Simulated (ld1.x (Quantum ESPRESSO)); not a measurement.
# Tm: generating and testing a PAW potential, part 2 of 2

Do these settings give a usable potential? It is generated, then checked for transferability, scattering, ghosts and hardness.

ld1.x (Quantum ESPRESSO) 7.5; PBEsol, scalar-relativistic. The steps go on from the part before.

## (3) Testing the new file in other configurations

Input file Tm.test.in:

```
 &input
   title='Tm', zed=69., rel=1, dft='PBESOL', iswitch=2,
   config='[Xe] 4f13 5d0 6s1 6p1'
 /
 &test
   file_pseudo='Tm.UPF', nconf=8,
   configts(1)='4f13 5s2 5p6 5d0 6s1 6p1',
   configts(2)='4f13 5s2 5p6 5d0 6s2 6p0',
   configts(3)='4f13 5s2 5p6 5d0 6s1 6p0',
   configts(4)='4f13 5s2 5p6 5d0 6s0 6p0',
   configts(5)='4f13 5s2 5p6 5d0.5 6s1.5 6p0',
   configts(6)='4f13 5s2 5p5 5d0 6s2 6p0',
   configts(7)='4f13 5s2 5p6 5d0 6s1.5 6p0',
   configts(8)='4f14 5s2 5p6 5d0 6s0 6p0'
 /
```

Command:

```sh
$ ld1.x < Tm.test.in > Tm.test.out
```

Tm.test.out, the pseudopotential blocks, each with the warnings that came before it:

```text
     ---------------------- Testing the pseudopotential ----------------------

     Tm
     scalar relativistic calculation

     atomic number is 69.00   valence charge is 23.00
     dft =SLA  PW   PSX  PSC   lsd =0 sic =0 latt =0  beta=0.20 tr2=1.0E-14
     mesh =1269 r(mesh) = 101.07810 xmin = -7.00 dx = 0.01250

     n l     nl             e AE (Ry)        e PS (Ry)    De AE-PS (Ry)
     4 3     4F   1(13.00)       -0.34462       -0.34477        0.00014
     1 0     5S   1( 2.00)       -4.04490       -4.04501        0.00011
     2 1     5P   1( 6.00)       -2.09721       -2.09732        0.00011
     3 2     5D   1( 0.00)       -0.13759       -0.13764        0.00005
     2 0     6S   1( 1.00)       -0.34943       -0.34948        0.00004
     3 1     6P   1( 1.00)       -0.13165       -0.13168        0.00002

     eps = 5.1E-15  iter = 15

     Etot =  -27126.175295 Ry,  -13563.087647 Ha, -369070.416662 eV
     Etotps =  -937.893663 Ry,    -468.946831 Ha,  -12760.693361 eV

     Ekin =     802.053427 Ry,     401.026713 Ha,   10912.492791 eV
     Encl =   -1600.176906 Ry,    -800.088453 Ha,  -21771.515931 eV
     Ehrt =     421.847231 Ry,     210.923616 Ha,    5739.523973 eV
     Ecxc =    -561.617415 Ry,    -280.808707 Ha,   -7641.194195 eV
     (Ecc =     -61.595594 Ry,     -30.797797 Ha,    -838.050744 eV)

     ---------------------- End of pseudopotential test ----------------------

     Warning: n=1, l=0 expected 0 nodes, found 1
     Warning: n=3, l=2 expected 0 nodes, found 1
     ---------------------- Testing the pseudopotential ----------------------

     Tm
     scalar relativistic calculation

     atomic number is 69.00   valence charge is 23.00
     dft =SLA  PW   PSX  PSC   lsd =0 sic =0 latt =0  beta=0.20 tr2=1.0E-14
     mesh =1269 r(mesh) = 101.07810 xmin = -7.00 dx = 0.01250

     n l     nl             e AE (Ry)        e PS (Ry)    De AE-PS (Ry)
     4 3     4F   1(13.00)       -0.23060       -0.24118        0.01058  !
     1 0     5S   1( 2.00)       -3.92639       -3.92408       -0.00231
     2 1     5P   1( 6.00)       -1.97978       -1.98139        0.00161
     3 2     5D   1( 0.00)       -0.05901       -0.05901        0.00000
     2 0     6S   1( 2.00)       -0.28605       -0.28380       -0.00225
     3 1     6P   1( 0.00)       -0.08075       -0.08214        0.00138

     eps = 3.6E-15  iter = 29

     Etot =  -27126.386792 Ry,  -13563.193396 Ha, -369073.294223 eV
     Etotps =  -938.103303 Ry,    -469.051652 Ha,  -12763.545660 eV
     dEtot_ae =      -0.211497 Ry
     dEtot_ps =      -0.209640 Ry,   Delta E=      -0.001857 Ry

     Ekin =     800.238957 Ry,     400.119479 Ha,   10887.805675 eV
     Encl =   -1600.966426 Ry,    -800.483213 Ha,  -21782.257896 eV
     Ehrt =     424.285272 Ry,     212.142636 Ha,    5772.695201 eV
     Ecxc =    -561.661105 Ry,    -280.830553 Ha,   -7641.788640 eV
     (Ecc =     -61.595594 Ry,     -30.797797 Ha,    -838.050744 eV)

     ---------------------- End of pseudopotential test ----------------------

     ---------------------- Testing the pseudopotential ----------------------

     Tm
     scalar relativistic calculation

     atomic number is 69.00   valence charge is 23.00
     dft =SLA  PW   PSX  PSC   lsd =0 sic =0 latt =0  beta=0.20 tr2=1.0E-14
     mesh =1269 r(mesh) = 101.07810 xmin = -7.00 dx = 0.01250

     n l     nl             e AE (Ry)        e PS (Ry)    De AE-PS (Ry)
     4 3     4F   1(13.00)       -0.72063       -0.72298        0.00234
     1 0     5S   1( 2.00)       -4.42226       -4.42175       -0.00051
     2 1     5P   1( 6.00)       -2.47462       -2.47500        0.00038
     3 2     5D   1( 0.00)       -0.48335       -0.48314       -0.00021
     2 0     6S   1( 1.00)       -0.67266       -0.67217       -0.00049
     3 1     6P   1( 0.00)       -0.40139       -0.40154        0.00015

     eps = 6.7E-15  iter = 18

     Etot =  -27125.911259 Ry,  -13562.955630 Ha, -369066.824272 eV
     Etotps =  -937.629474 Ry,    -468.814737 Ha,  -12757.098887 eV
     dEtot_ae =       0.264036 Ry
     dEtot_ps =       0.264189 Ry,   Delta E=      -0.000153 Ry

     Ekin =     801.340924 Ry,     400.670462 Ha,   10902.798703 eV
     Encl =   -1590.956383 Ry,    -795.478191 Ha,  -21646.064318 eV
     Ehrt =     413.388669 Ry,     206.694335 Ha,    5624.439376 eV
     Ecxc =    -561.402685 Ry,    -280.701342 Ha,   -7638.272648 eV
     (Ecc =     -61.595594 Ry,     -30.797797 Ha,    -838.050744 eV)

     ---------------------- End of pseudopotential test ----------------------

     ---------------------- Testing the pseudopotential ----------------------

     Tm
     scalar relativistic calculation

     atomic number is 69.00   valence charge is 23.00
     dft =SLA  PW   PSX  PSC   lsd =0 sic =0 latt =0  beta=0.20 tr2=1.0E-14
     mesh =1269 r(mesh) = 101.07810 xmin = -7.00 dx = 0.01250

     n l     nl             e AE (Ry)        e PS (Ry)    De AE-PS (Ry)
     4 3     4F   1(13.00)       -1.29225       -1.27484       -0.01741  !
     1 0     5S   1( 2.00)       -5.00173       -5.01194        0.01021  !
     2 1     5P   1( 6.00)       -3.04993       -3.05105        0.00112
     3 2     5D   1( 0.00)       -0.98175       -0.98175        0.00000
     2 0     6S   1( 0.00)       -1.09336       -1.10279        0.00943  !
     3 1     6P   1( 0.00)       -0.75031       -0.75123        0.00092

     eps = 7.8E-16  iter = 20

     Etot =  -27125.030639 Ry,  -13562.515320 Ha, -369054.842831 eV
     Etotps =  -936.744849 Ry,    -468.372425 Ha,  -12745.062953 eV
     dEtot_ae =       1.144655 Ry
     dEtot_ps =       1.148814 Ry,   Delta E=      -0.004158 Ry

     Ekin =     805.137128 Ry,     402.568564 Ha,   10954.448679 eV
     Encl =   -1581.938370 Ry,    -790.969185 Ha,  -21523.367999 eV
     Ehrt =     401.271877 Ry,     200.635938 Ha,    5459.582014 eV
     Ecxc =    -561.215484 Ry,    -280.607742 Ha,   -7635.725647 eV
     (Ecc =     -61.595594 Ry,     -30.797797 Ha,    -838.050744 eV)

     ---------------------- End of pseudopotential test ----------------------

     ---------------------- Testing the pseudopotential ----------------------

     Tm
     scalar relativistic calculation

     atomic number is 69.00   valence charge is 23.00
     dft =SLA  PW   PSX  PSC   lsd =0 sic =0 latt =0  beta=0.20 tr2=1.0E-14
     mesh =1269 r(mesh) = 101.07810 xmin = -7.00 dx = 0.01250

     n l     nl             e AE (Ry)        e PS (Ry)    De AE-PS (Ry)
     4 3     4F   1(13.00)       -0.21204       -0.21996        0.00792  !
     1 0     5S   1( 2.00)       -3.90498       -3.90447       -0.00051
     2 1     5P   1( 6.00)       -1.96051       -1.96132        0.00080
     3 2     5D   1( 0.50)       -0.05411       -0.05467        0.00056
     2 0     6S   1( 1.50)       -0.28303       -0.28143       -0.00159
     3 1     6P   1( 0.00)       -0.08343       -0.08415        0.00072

     eps = 5.2E-15  iter = 34

     Etot =  -27126.272839 Ry,  -13563.136419 Ha, -369071.743816 eV
     Etotps =  -937.990495 Ry,    -468.995247 Ha,  -12762.010823 eV
     dEtot_ae =      -0.097544 Ry
     dEtot_ps =      -0.096832 Ry,   Delta E=      -0.000712 Ry

     Ekin =     800.369549 Ry,     400.184774 Ha,   10889.582464 eV
     Encl =   -1601.412055 Ry,    -800.706027 Ha,  -21788.320978 eV
     Ehrt =     424.737844 Ry,     212.368922 Ha,    5778.852761 eV
     Ecxc =    -561.685833 Ry,    -280.842916 Ha,   -7642.125069 eV
     (Ecc =     -61.595594 Ry,     -30.797797 Ha,    -838.050744 eV)

     ---------------------- End of pseudopotential test ----------------------

     ---------------------- Testing the pseudopotential ----------------------

     Tm
     scalar relativistic calculation

     atomic number is 69.00   valence charge is 23.00
     dft =SLA  PW   PSX  PSC   lsd =0 sic =0 latt =0  beta=0.20 tr2=1.0E-14
     mesh =1269 r(mesh) = 101.07810 xmin = -7.00 dx = 0.01250

     n l     nl             e AE (Ry)        e PS (Ry)    De AE-PS (Ry)
     4 3     4F   1(13.00)       -1.10557       -1.12546        0.01990  !
     1 0     5S   1( 2.00)       -4.80328       -4.79958       -0.00371
     2 1     5P   1( 5.00)       -2.81770       -2.82170        0.00400
     3 2     5D   1( 0.00)       -0.68479       -0.68275       -0.00204
     2 0     6S   1( 2.00)       -0.79486       -0.79035       -0.00451
     3 1     6P   1( 0.00)       -0.47701       -0.47856        0.00155

     eps = 2.8E-15  iter = 30

     Etot =  -27124.002017 Ry,  -13562.001008 Ha, -369040.847707 eV
     Etotps =  -935.712873 Ry,    -467.856437 Ha,  -12731.022206 eV
     dEtot_ae =       2.173278 Ry
     dEtot_ps =       2.180790 Ry,   Delta E=      -0.007512 Ry

     Ekin =     796.890309 Ry,     398.445155 Ha,   10842.245001 eV
     Encl =   -1576.885834 Ry,    -788.442917 Ha,  -21454.624752 eV
     Ehrt =     405.121112 Ry,     202.560556 Ha,    5511.953528 eV
     Ecxc =    -560.838460 Ry,    -280.419230 Ha,   -7630.595984 eV
     (Ecc =     -61.595594 Ry,     -30.797797 Ha,    -838.050744 eV)

     ---------------------- End of pseudopotential test ----------------------

     ---------------------- Testing the pseudopotential ----------------------

     Tm
     scalar relativistic calculation

     atomic number is 69.00   valence charge is 23.00
     dft =SLA  PW   PSX  PSC   lsd =0 sic =0 latt =0  beta=0.20 tr2=1.0E-14
     mesh =1269 r(mesh) = 101.07810 xmin = -7.00 dx = 0.01250

     n l     nl             e AE (Ry)        e PS (Ry)    De AE-PS (Ry)
     4 3     4F   1(13.00)       -0.46413       -0.47102        0.00690  !
     1 0     5S   1( 2.00)       -4.16256       -4.16023       -0.00232
     2 1     5P   1( 6.00)       -2.21568       -2.21620        0.00052
     3 2     5D   1( 0.00)       -0.25995       -0.25995        0.00000
     2 0     6S   1( 1.50)       -0.47389       -0.47172       -0.00216
     3 1     6P   1( 0.00)       -0.23477       -0.23546        0.00069

     eps = 5.3E-15  iter = 19

     Etot =  -27126.197433 Ry,  -13563.098716 Ha, -369070.717865 eV
     Etotps =  -937.915028 Ry,    -468.957514 Ha,  -12760.984042 eV
     dEtot_ae =      -0.022138 Ry
     dEtot_ps =      -0.021365 Ry,   Delta E=      -0.000773 Ry

     Ekin =     800.639869 Ry,     400.319935 Ha,   10893.260363 eV
     Encl =   -1596.064553 Ry,    -798.032276 Ha,  -21715.564511 eV
     Ehrt =     419.040597 Ry,     209.520299 Ha,    5701.337775 eV
     Ecxc =    -561.530942 Ry,    -280.765471 Ha,   -7640.017670 eV
     (Ecc =     -61.595594 Ry,     -30.797797 Ha,    -838.050744 eV)

     ---------------------- End of pseudopotential test ----------------------

     ---------------------- Testing the pseudopotential ----------------------

     Tm
     scalar relativistic calculation

     atomic number is 69.00   valence charge is 23.00
     dft =SLA  PW   PSX  PSC   lsd =0 sic =0 latt =0  beta=0.20 tr2=1.0E-14
     mesh =1269 r(mesh) = 101.07810 xmin = -7.00 dx = 0.01250

     n l     nl             e AE (Ry)        e PS (Ry)    De AE-PS (Ry)
     4 3     4F   1(14.00)       -0.26539       -0.25488       -0.01051  !
     1 0     5S   1( 2.00)       -4.05327       -4.10309        0.04981  !
     2 1     5P   1( 6.00)       -2.15509       -2.17902        0.02393  !
     3 2     5D   1( 0.00)       -0.32272       -0.34732        0.02460  !
     2 0     6S   1( 0.00)       -0.55684       -0.59279        0.03595  !
     3 1     6P   1( 0.00)       -0.32232       -0.33219        0.00987  !

     eps = 1.2E-15  iter = 30

     Etot =  -27125.775235 Ry,  -13562.887618 Ha, -369064.973576 eV
     Etotps =  -937.465561 Ry,    -468.732780 Ha,  -12754.868730 eV
     dEtot_ae =       0.400059 Ry
     dEtot_ps =       0.428102 Ry,   Delta E=      -0.028043 Ry

     Ekin =     812.378120 Ry,     406.189060 Ha,   11052.967406 eV
     Encl =   -1609.828306 Ry,    -804.914153 Ha,  -21902.829908 eV
     Ehrt =     422.305134 Ry,     211.152567 Ha,    5745.754053 eV
     Ecxc =    -562.320509 Ry,    -281.160254 Ha,   -7650.760282 eV
     (Ecc =     -61.595594 Ry,     -30.797797 Ha,    -838.050744 eV)

     ---------------------- End of pseudopotential test ----------------------
```

Energies count from the reference configuration 4f13 5s2 5p6 5d0 6s1 6p1; the error is all-electron less pseudo. A star marks tests that logged a warning. The frozen-core shift comes from a second all-electron run, not shown, with the core orbitals held at their reference shape; it is that run's ΔE less the relaxed one.

```csv
valence configuration,charge,ΔE all-electron (eV),error AE − PS (meV),frozen-core shift (meV)
4f13 5s2 5p6 5d0 6s2 6p0 *,0,-2.878,-25,-1.9
4f13 5s2 5p6 5d0 6s1 6p0,+1,3.592,-2.1,+1.6
4f13 5s2 5p6 5d0 6s0 6p0,+2,15.574,-57,+7.5
4f13 5s2 5p6 5d0.5 6s1.5 6p0,0,-1.327,-9.7,-0.8
4f13 5s2 5p5 5d0 6s2 6p0,+1,29.569,-102,+43
4f13 5s2 5p6 5d0 6s1.5 6p0,+0.5,-0.301,-11,-0.3
4f14 5s2 5p6 5d0 6s0 6p0,+1,5.443,-382,n/a
```

## (4) Scattering by logarithmic derivatives

Taken from the files of the generation run. The phase is arctan(r·u′/u) with u = r·R, unwrapped, with energies in Ry. A pole is an energy at which the radial function vanishes at the test radius. The pseudo phase is shifted by a multiple of π to meet the all-electron one at the reference energy. Levels narrower than the energy grid can be missing from the poles. Left out: s, p, where the overlap operator is not positive , so their phases aren't trusted. The last column is the largest difference on the grid between −1 and +1 Ry.

| channel | radius (bohr) | reference (Ry) | poles AE | poles PS | window around the reference with phases within 0.05 rad (Ry) | largest difference near zero (rad) |
| --- | --- | --- | --- | --- | --- | --- |
| d | 2.96 | -0.14 | 0.59 | 0.59 | below 2.5 | 0.003 |
| f | 2.96 | -0.34 | -0.32, 3.41 | -0.32, 3.41 | the whole range | 0.000 |

Phases (rad) along the scan:

```csv
E (Ry),d AE,d PS,f AE,f PS
-6.00,1.431,1.431,1.440,1.440
-5.48,1.424,1.424,1.435,1.435
-4.96,1.417,1.417,1.429,1.429
-4.44,1.407,1.407,1.421,1.421
-3.92,1.396,1.396,1.413,1.413
-3.40,1.382,1.382,1.404,1.404
-2.88,1.365,1.364,1.392,1.392
-2.36,1.340,1.340,1.378,1.378
-1.84,1.303,1.303,1.359,1.359
-1.32,1.240,1.239,1.333,1.333
-0.80,1.087,1.086,1.290,1.290
-0.28,0.215,0.214,-1.746,-1.746
0.24,-1.375,-1.375,-1.938,-1.938
0.76,-1.627,-1.627,-2.112,-2.112
1.28,-1.754,-1.754,-2.642,-2.642
1.80,-1.903,-1.901,-3.927,-3.927
2.32,-2.243,-2.221,-4.440,-4.441
2.84,-3.439,-3.324,-4.612,-4.613
3.36,-4.271,-4.218,-4.705,-4.705
3.88,-4.496,-4.466,-4.775,-4.775
4.40,-4.594,-4.570,-4.847,-4.847
4.92,-4.652,-4.630,-4.953,-4.954
```

## (5) Cutoff and ghost test in a Bessel basis

This step uses the generator's waves and projectors in a separate script. Basis: spherical Bessel functions vanishing at 20 bohr, q² up to the cutoff; potential fixed at the reference.

No cutoffs are read. The overlap operator is not positive in s, p (lowest eigenvalue -0.349), so the test is not defined there. The ghost test is not conclusive.

## (6) Results

What follows sums up all 2 parts.

```
                                                quantity                                   value
                                                 cutoffs                          not determined
                                            bound ghosts                          not determined
                            largest test error (AE − PS)  -382 meV, for 4f14 5s2 5p6 5d0 6s0 6p0
largest phase difference near zero energy, channels read                               0.003 rad
         lowest eigenvalue of the overlap (Bessel basis)                              -0.349 (s)
```

**Reading.** The overlap operator is not positive definite in s, p, so a plane-wave run would break down once the basis is large enough. The worst unpolarised test, 4f14 5s2 5p6 5d0 6s0 6p0, is off by 382 meV on 5.4 eV; by total energies transferability rates as poor. No cutoffs are read. Ghosts could not be judged. Near zero energy the phases of the channels with partial waves that could be evaluated agree within 0.003 rad. All of this concerns the isolated atom, not yet a solid.

Timing: the run behind this took 8.8 s of wall time on one thread (processor not recorded).
